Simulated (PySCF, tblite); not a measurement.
# C₂H₈Cl₄O₂Sn, a solvent cluster: infrared bands, NMR shifts and interaction energy, part 3 of 3

tblite 0.8.0 and PySCF 2.14.0. Atoms count from 0, parts from 1. The steps go on from the part before.

## 8. What came out

The summary covers parts 1 to 3.

| quantity | value |
| --- | --- |
| binding energy (GFN2-xTB) | -15.67 kcal/mol |
| strongest single infrared mode (GFN2-xTB) | 3228 cm⁻¹ |
| 13C shifts against TMS (PBE0/def2-SVP+pcSseg-1) | 52.9, 51.6 ppm |
| 1H shifts against TMS (PBE0/def2-SVP+pcSseg-1) | 5.28, 3.90, 3.81, 3.68, 3.65, 3.59, 3.55, 0.93 ppm |
| 35Cl shifts against HCl (PBE0/def2-SVP+pcSseg-1) | 254, 239, 222, 203 ppm |
| 17O shifts against H2O (PBE0/def2-SVP+pcSseg-1) | 35.6, 16.5 ppm |
| largest proton shift on binding | H10, +5.59 ppm |
| interaction energy, counterpoise (PBE0-D3(BJ)/def2-SVP) | -21.54 kcal/mol |
| superposition error | 9.01 kcal/mol |
| binding energy (with deformation) | -18.54 kcal/mol |
| ΔG of binding, 298 K, 1 atm (xTB thermal terms) | +3.4 kcal/mol |
| range of the interaction energy over the runs of this table | -21.54 to -21.23 kcal/mol |

**Reading.** In the structure that the search hands on, at its xTB geometry, the leading contact, judged by the atoms' radii, is H10···O12 (hydrogen bond, 1.79 Å). Further contacts there: Sn1···O6 (tetrel bond, 2.82 Å), H16···Cl0 (hydrogen bond, 2.64 Å). No mode is imaginary at GFN2-xTB; the softest lies at 20 cm⁻¹. At PBE0/def2-SVP+pcSseg-1: The widest tensor belongs to Cl2: span 540 ppm, with a paramagnetic part of -438 ppm. On binding (GIAO PBE0/pcSseg-1 Sn:def2-SVP NMR shielding, core potentials from Rb on, gas phase), H10 moves most among the protons, 5.59 ppm downfield. Of the attraction, electrostatic 47 %, orbital 44 %, dispersion 10 %; Pauli repulsion takes back 20.71 kcal/mol. The terms sum to the uncorrected energy, so the orbital term holds the superposition error. With harmonic xTB thermal terms the free energy of binding in the gas phase is about +3.4 kcal/mol; soft modes make that rough. The geometry is that of tight binding, not a minimum at this level, so the binding values are rough. The interaction energy runs from -21.54 (PBE0-D3(BJ)/def2-SVP) to -21.23 kcal/mol (TPSSh-D3(BJ)/def2-SVP). Tight-binding geometries are rough for metal atoms; that holds for every run here that uses one unrelaxed. Outside the core-level steps, atoms from Rb on carry core potentials, lighter ones are non-relativistic, and spin-orbit coupling is left out. Spin-orbit coupling is left out, which matters for shieldings and couplings at and beside the heavy atoms.

Cost (inputs of 17 atoms), wall time on one thread of Arm Neoverse N1: PBE0/pcSseg-1 Sn:def2-SVP NMR shielding in PySCF, 2.1 min. Each time covers all that its run computed. The hosts were shared, so the times are rough.
